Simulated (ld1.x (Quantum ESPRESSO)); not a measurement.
# Gadolinium: generating and testing an RRKJ potential, part 2 of 2

Aim: build the potential from the settings below, then test how well it stands in for the atom: other configurations, scattering, ghost states and the plane-wave cutoff that it needs.

ld1.x (Quantum ESPRESSO) 7.5; PBEsol, scalar-relativistic. Step numbers count through all parts.

### Step 3. Transferability test

Gd.test.in

```
 &input
   title='Gd', zed=64., rel=1, dft='PBESOL', iswitch=2,
   config='[Xe] 4f7 5d1 6s1 6p0'
 /
 &test
   file_pseudo='Gd.UPF', nconf=8,
   configts(1)='4f7 5s2 5p6 5d1 6s1 6p0',
   configts(2)='4f7 5s2 5p6 5d1 6s2 6p0',
   configts(3)='4f7 5s2 5p6 5d1 6s0 6p0',
   configts(4)='4f7 5s2 5p6 5d0 6s0 6p0',
   configts(5)='4f7 5s2 5p6 5d1 6s1 6p1',
   configts(6)='4f7 5s2 5p6 5d1.5 6s1.5 6p0',
   configts(7)='4f7 5s2 5p6 5d1 6s0 6p2',
   configts(8)='4f8 5s2 5p6 5d1 6s0 6p0'
 /
```

The run is started by

```bash
$ ld1.x < Gd.test.in > Gd.test.out
```

Gd.test.out, the pseudopotential blocks, each with the warnings that came before it:

```text
     ---------------------- Testing the pseudopotential ----------------------

     Gd
     scalar relativistic calculation

     atomic number is 64.00   valence charge is 18.00
     dft =PBESOL   lsd =0 sic =0 latt =0  beta=0.20 tr2=1.0E-14
     mesh =1263 r(mesh) = 101.10069 xmin = -7.00 dx = 0.01250

     n l     nl             e AE (Ry)        e PS (Ry)    De AE-PS (Ry)
     4 3     4F   1( 7.00)       -1.10870       -1.10871        0.00000
     1 0     5S   1( 2.00)       -4.12513       -4.12515        0.00001
     2 1     5P   1( 6.00)       -2.47143       -2.47143        0.00001
     3 2     5D   1( 1.00)       -0.61987       -0.61987        0.00000
     2 0     6S   1( 1.00)       -0.68328       -0.69832        0.01504  !
     3 1     6P   1( 0.00)       -0.41955       -0.42049        0.00094

     eps = 3.6E-15  iter = 17

     Etot =  -22534.064788 Ry,  -11267.032394 Ha, -306591.570325 eV
     Etotps =  -297.641861 Ry,    -148.820931 Ha,   -4049.623825 eV

     Ekin =     205.582877 Ry,     102.791438 Ha,    2797.097529 eV
     Encl =    -414.623137 Ry,    -207.311568 Ha,   -5641.235157 eV
     Ehrt =     189.003985 Ry,      94.501992 Ha,    2571.530213 eV
     Ecxc =    -113.148025 Ry,     -56.574013 Ha,   -1539.457311 eV
     (Ecc =     -80.643584 Ry,     -40.321792 Ha,   -1097.211851 eV)
     Epseu=    -164.457560 Ry,     -82.228780 Ha,   -2237.559098 eV

     ---------------------- End of pseudopotential test ----------------------

     ---------------------- Testing the pseudopotential ----------------------

     Gd
     [...]
     n l     nl             e AE (Ry)        e PS (Ry)    De AE-PS (Ry)
     4 3     4F   1( 7.00)       -0.64181       -0.62464       -0.01718  !
     1 0     5S   1( 2.00)       -3.65769       -3.64341       -0.01429  !
     2 1     5P   1( 6.00)       -2.00468       -1.99154       -0.01314  !
     3 2     5D   1( 1.00)       -0.18776       -0.17373       -0.01403  !
     2 0     6S   1( 2.00)       -0.30490       -0.29889       -0.00601  !
     3 1     6P   1( 0.00)       -0.09660       -0.08229       -0.01431  !

     eps = 7.7E-15  iter = 25

     Etot =  -22534.555288 Ry,  -11267.277644 Ha, -306598.243911 eV
     Etotps =  -298.135661 Ry,    -149.067831 Ha,   -4056.342313 eV
     dEtot_ae =      -0.490500 Ry
     dEtot_ps =      -0.493800 Ry,   Delta E=       0.003300 Ry

     [...]
     ---------------------- End of pseudopotential test ----------------------

     ---------------------- Testing the pseudopotential ----------------------

     Gd
     [...]
     n l     nl             e AE (Ry)        e PS (Ry)    De AE-PS (Ry)
     4 3     4F   1( 7.00)       -1.65336       -1.67752        0.02416  !
     1 0     5S   1( 2.00)       -4.67046       -4.68953        0.01907  !
     2 1     5P   1( 6.00)       -3.01324       -3.03096        0.01771  !
     3 2     5D   1( 1.00)       -1.11266       -1.13319        0.02053  !
     2 0     6S   1( 0.00)       -1.09309       -1.14243        0.04934  !
     3 1     6P   1( 0.00)       -0.77495       -0.80871        0.03376  !

     eps = 1.7E-15  iter = 16

     Etot =  -22533.179447 Ry,  -11266.589724 Ha, -306579.524642 eV
     Etotps =  -296.724224 Ry,    -148.362112 Ha,   -4037.138732 eV
     dEtot_ae =       0.885341 Ry
     dEtot_ps =       0.917637 Ry,   Delta E=      -0.032296 Ry

     [...]
     ---------------------- End of pseudopotential test ----------------------

     Warning: n=4, l=3 expected 0 nodes, found 1
     ---------------------- Testing the pseudopotential ----------------------

     Gd
     [...]
     n l     nl             e AE (Ry)        e PS (Ry)    De AE-PS (Ry)
     4 3     4F   1( 7.00)       -2.48022       -2.49898        0.01876  !
     1 0     5S   1( 2.00)       -5.49289       -5.51022        0.01733  !
     2 1     5P   1( 6.00)       -3.81314       -3.83154        0.01840  !
     3 2     5D   1( 0.00)       -1.81129       -1.83574        0.02445  !
     2 0     6S   1( 0.00)       -1.64208       -1.71455        0.07247  !
     3 1     6P   1( 0.00)       -1.24755       -1.30902        0.06147  !

     eps = 5.8E-15  iter = 14

     Etot =  -22531.724731 Ry,  -11265.862365 Ha, -306559.732218 eV
     Etotps =  -295.246684 Ry,    -147.623342 Ha,   -4017.035782 eV
     dEtot_ae =       2.340058 Ry
     dEtot_ps =       2.395177 Ry,   Delta E=      -0.055119 Ry

     [...]
     ---------------------- End of pseudopotential test ----------------------

     ---------------------- Testing the pseudopotential ----------------------

     Gd
     [...]
     n l     nl             e AE (Ry)        e PS (Ry)    De AE-PS (Ry)
     4 3     4F   1( 7.00)       -0.73748       -0.73228       -0.00520  !
     1 0     5S   1( 2.00)       -3.75436       -3.74906       -0.00529  !
     2 1     5P   1( 6.00)       -2.10024       -2.09526       -0.00497
     3 2     5D   1( 1.00)       -0.26261       -0.25618       -0.00643  !
     2 0     6S   1( 1.00)       -0.35865       -0.36022        0.00156
     3 1     6P   1( 1.00)       -0.14083       -0.12824       -0.01259  !

     eps = 9.6E-15  iter = 24

     Etot =  -22534.342241 Ry,  -11267.171120 Ha, -306595.345253 eV
     Etotps =  -297.911314 Ry,    -148.955657 Ha,   -4053.289917 eV
     dEtot_ae =      -0.277452 Ry
     dEtot_ps =      -0.269453 Ry,   Delta E=      -0.007999 Ry

     [...]
     ---------------------- End of pseudopotential test ----------------------

     ---------------------- Testing the pseudopotential ----------------------

     Gd
     [...]
     n l     nl             e AE (Ry)        e PS (Ry)    De AE-PS (Ry)
     4 3     4F   1( 7.00)       -0.58518       -0.57558       -0.00960  !
     1 0     5S   1( 2.00)       -3.60010       -3.59065       -0.00945  !
     2 1     5P   1( 6.00)       -1.95120       -1.94175       -0.00945  !
     3 2     5D   1( 1.50)       -0.15565       -0.14420       -0.01145  !
     2 0     6S   1( 1.50)       -0.28673       -0.28285       -0.00387
     3 1     6P   1( 0.00)       -0.08809       -0.07592       -0.01217  !

     eps = 9.9E-15  iter = 26

     Etot =  -22534.493187 Ry,  -11267.246593 Ha, -306597.398980 eV
     Etotps =  -298.069591 Ry,    -149.034796 Ha,   -4055.443385 eV
     dEtot_ae =      -0.428398 Ry
     dEtot_ps =      -0.427730 Ry,   Delta E=      -0.000668 Ry

     [...]
     ---------------------- End of pseudopotential test ----------------------

     ---------------------- Testing the pseudopotential ----------------------

     Gd
     [...]
     n l     nl             e AE (Ry)        e PS (Ry)    De AE-PS (Ry)
     4 3     4F   1( 7.00)       -0.82646       -0.83280        0.00634  !
     1 0     5S   1( 2.00)       -3.84437       -3.84714        0.00277
     2 1     5P   1( 6.00)       -2.18878       -2.19085        0.00207
     3 2     5D   1( 1.00)       -0.33025       -0.33026        0.00001
     2 0     6S   1( 0.00)       -0.40363       -0.41190        0.00826  !
     3 1     6P   1( 2.00)       -0.17669       -0.16574       -0.01094  !

     eps = 4.9E-15  iter = 23

     Etot =  -22534.119897 Ry,  -11267.059949 Ha, -306592.320120 eV
     Etotps =  -297.672179 Ry,    -148.836089 Ha,   -4050.036314 eV
     dEtot_ae =      -0.055109 Ry
     dEtot_ps =      -0.030317 Ry,   Delta E=      -0.024792 Ry

     [...]
     ---------------------- End of pseudopotential test ----------------------

     ---------------------- Testing the pseudopotential ----------------------

     Gd
     [...]
     n l     nl             e AE (Ry)        e PS (Ry)    De AE-PS (Ry)
     4 3     4F   1( 8.00)       -0.54964       -0.55768        0.00804  !
     1 0     5S   1( 2.00)       -3.71953       -3.72727        0.00774  !
     2 1     5P   1( 6.00)       -2.12603       -2.14203        0.01600  !
     3 2     5D   1( 1.00)       -0.43185       -0.44957        0.01772  !
     2 0     6S   1( 0.00)       -0.56973       -0.59600        0.02627  !
     3 1     6P   1( 0.00)       -0.34453       -0.36090        0.01637  !

     eps = 4.6E-15  iter = 19

     Etot =  -22534.258421 Ry,  -11267.129210 Ha, -306594.204829 eV
     Etotps =  -297.816596 Ry,    -148.908298 Ha,   -4052.001215 eV
     dEtot_ae =      -0.193632 Ry
     dEtot_ps =      -0.174735 Ry,   Delta E=      -0.018898 Ry

     [...]
     ---------------------- End of pseudopotential test ----------------------
```

Excitation and ionisation energies from 4f7 5s2 5p6 5d1 6s1 6p0, with the error of the potential. A star marks tests that logged a warning.

| valence configuration | charge | ΔE all-electron (eV) | error AE − PS (meV) |
| --- | --- | --- | --- |
| 4f7 5s2 5p6 5d1 6s2 6p0 | 0 | -6.674 | +45 |
| 4f7 5s2 5p6 5d1 6s0 6p0 | +2 | 12.046 | -439 |
| 4f7 5s2 5p6 5d0 6s0 6p0 * | +3 | 31.838 | -750 |
| 4f7 5s2 5p6 5d1 6s1 6p1 | 0 | -3.775 | -109 |
| 4f7 5s2 5p6 5d1.5 6s1.5 6p0 | 0 | -5.829 | -9.1 |
| 4f7 5s2 5p6 5d1 6s0 6p2 | 0 | -0.750 | -337 |
| 4f8 5s2 5p6 5d1 6s0 6p0 | +1 | -2.634 | -257 |

### Step 4. Does it scatter like the atom?

Taken from the files of the generation run. The phase is arctan(r·u′/u) with u = r·R, unwrapped, with energies in Ry. A pole is an energy at which the radial function vanishes at the test radius. The pseudo phase is shifted by a multiple of π to meet the all-electron one at the reference energy. Levels narrower than the energy grid can be missing from the poles. The last column is the largest difference on the grid between −1 and +1 Ry.

```tsv
channel	radius (bohr)	reference (Ry)	poles AE	poles PS	window around the reference with phases within 0.05 rad (Ry)	largest difference near zero (rad)
s	2.52	-4.13	-3.95, 4.17	-3.95, 3.35	below -0.7	0.292
p	2.52	-2.47	-2.05	-2.06	below 1.2	0.019
d	2.52	-0.62	0.72	0.72	below 3.9	0.000
f	2.52	-1.11	-1.05, 4.19	-1.05, 4.57	below 1.1	0.020
```

Phases (rad) along the scan:

| E (Ry) | s AE | s PS | d AE | d PS |
| --- | --- | --- | --- | --- |
| -6.00 | 1.358 | 1.358 | 1.395 | 1.395 |
| -5.48 | 1.331 | 1.331 | 1.385 | 1.385 |
| -4.96 | 1.276 | 1.275 | 1.373 | 1.373 |
| -4.44 | 0.960 | 0.959 | 1.358 | 1.358 |
| -3.92 | -1.589 | -1.589 | 1.339 | 1.339 |
| -3.40 | -1.728 | -1.729 | 1.314 | 1.314 |
| -2.88 | -1.784 | -1.786 | 1.279 | 1.279 |
| -2.36 | -1.833 | -1.836 | 1.225 | 1.225 |
| -1.84 | -1.891 | -1.897 | 1.125 | 1.125 |
| -1.32 | -1.974 | -1.988 | 0.881 | 0.881 |
| -0.80 | -2.117 | -2.154 | -0.067 | -0.067 |
| -0.28 | -2.420 | -2.540 | -1.167 | -1.167 |
| 0.24 | -3.134 | -3.426 | -1.458 | -1.458 |
| 0.76 | -3.943 | -4.132 | -1.578 | -1.579 |
| 1.28 | -4.308 | -4.409 | -1.655 | -1.655 |
| 1.80 | -4.472 | -4.540 | -1.720 | -1.722 |
| 2.32 | -4.563 | -4.618 | -1.793 | -1.795 |
| 2.84 | -4.621 | -4.671 | -1.894 | -1.898 |
| 3.36 | -4.663 | -4.713 | -2.076 | -2.088 |
| 3.88 | -4.696 | -4.750 | -2.528 | -2.572 |
| 4.40 | -4.724 | -4.787 | -3.545 | -3.615 |
| 4.92 | -4.750 | -4.829 | -4.173 | -4.203 |

### Step 5. Cutoff and ghost test in a Bessel basis

A separate test, outside the generator: the pseudo-atom's Hamiltonian at the reference potential is diagonalised in spherical Bessel functions j_l(qr) that vanish at 20 bohr, with q² up to the cutoff.

All-electron valence levels (Ry): 5p -2.4714, 6p -0.4195, 5d -0.6199, 4f -1.1087, 5s -4.1251, 6s -0.6833. The lowest levels of each channel (Ry) by cutoff; the last column sums, over occupied levels, occupation times the distance from the level at 400 Ry. A positive value at high cutoff is not a bound level.

| cutoff (Ry) | p #1 | p #2 | d #1 | f #1 | s #1 | s #2 | Σ f·Δε (mRy) |
| --- | --- | --- | --- | --- | --- | --- | --- |
| 8 | -2.2853 | -0.3979 | -0.5577 | -0.0771 | -3.7176 | -0.6474 | 9267.3 |
| 18 | -2.3495 | -0.4079 | -0.6195 | -0.0775 | -4.0587 | -0.6853 | 8096.8 |
| 35 | -2.4640 | -0.4195 | -0.6199 | -0.0777 | -4.1043 | -0.6962 | 7306.2 |
| 55 | -2.4712 | -0.4204 | -0.6199 | -0.0779 | -4.1230 | -0.6979 | 7222.7 |
| 80 | -2.4715 | -0.4205 | -0.6199 | -0.0848 | -4.1243 | -0.6983 | 7170.0 |
| 120 | -2.4715 | -0.4205 | -0.6199 | -1.0724 | -4.1251 | -0.6983 | 254.9 |
| 180 | -2.4715 | -0.4205 | -0.6199 | -1.1076 | -4.1252 | -0.6983 | 8.5 |
| 200 | -2.4715 | -0.4205 | -0.6199 | -1.1084 | -4.1252 | -0.6983 | 2.3 |
| 260 | -2.4715 | -0.4205 | -0.6199 | -1.1087 | -4.1252 | -0.6983 | 0.7 |
| 350 | -2.4715 | -0.4205 | -0.6199 | -1.1088 | -4.1252 | -0.6983 | 0.1 |
| 400 | -2.4715 | -0.4205 | -0.6199 | -1.1088 | -4.1252 | -0.6983 | 0.0 |

The sum stays within 10 mRy from 180 Ry and within 1 mRy from 260 Ry. The sum leaves out empty levels, which can need more. Ghost test: no level below the all-electron spectrum of its channel (p, d, f, s tested).

### Step 6. Results

What follows sums up all 2 parts.

| quantity | value |
| --- | --- |
| cutoffs for 10 and 1 mRy, occupied levels | 180 Ry and 260 Ry |
| bound ghosts | none found |
| largest miss of a reference level | 205 meV (6s) |
| largest test error (AE − PS) | -750 meV, for 4f7 5s2 5p6 5d0 6s0 6p0 (this test logged a warning) |
| largest phase difference near zero energy, channels read | 0.292 rad |

**Reading.** Already in the reference configuration the 6s level is off by 205 meV; it has no partial wave or projector of its own. By total energies transferability is poor: the largest error is 750 meV on 31.8 eV, for 4f7 5s2 5p6 5d0 6s0 6p0. By its cutoff, 180 Ry for the looser tolerance, it is very hard. The slowest occupied level is 4f: taken alone it needs 200 Ry to come within 1 mRy, against 70 Ry for 5s. No bound ghost shows below the valence levels. Of the channels read, s scatters worst near zero energy, by up to 0.29 rad. All of this concerns the isolated atom, not yet a solid.

Timing: the calculation behind this needed 2.5 s of wall time on one thread of Intel Xeon 6975P-C. The machine was shared with other jobs.
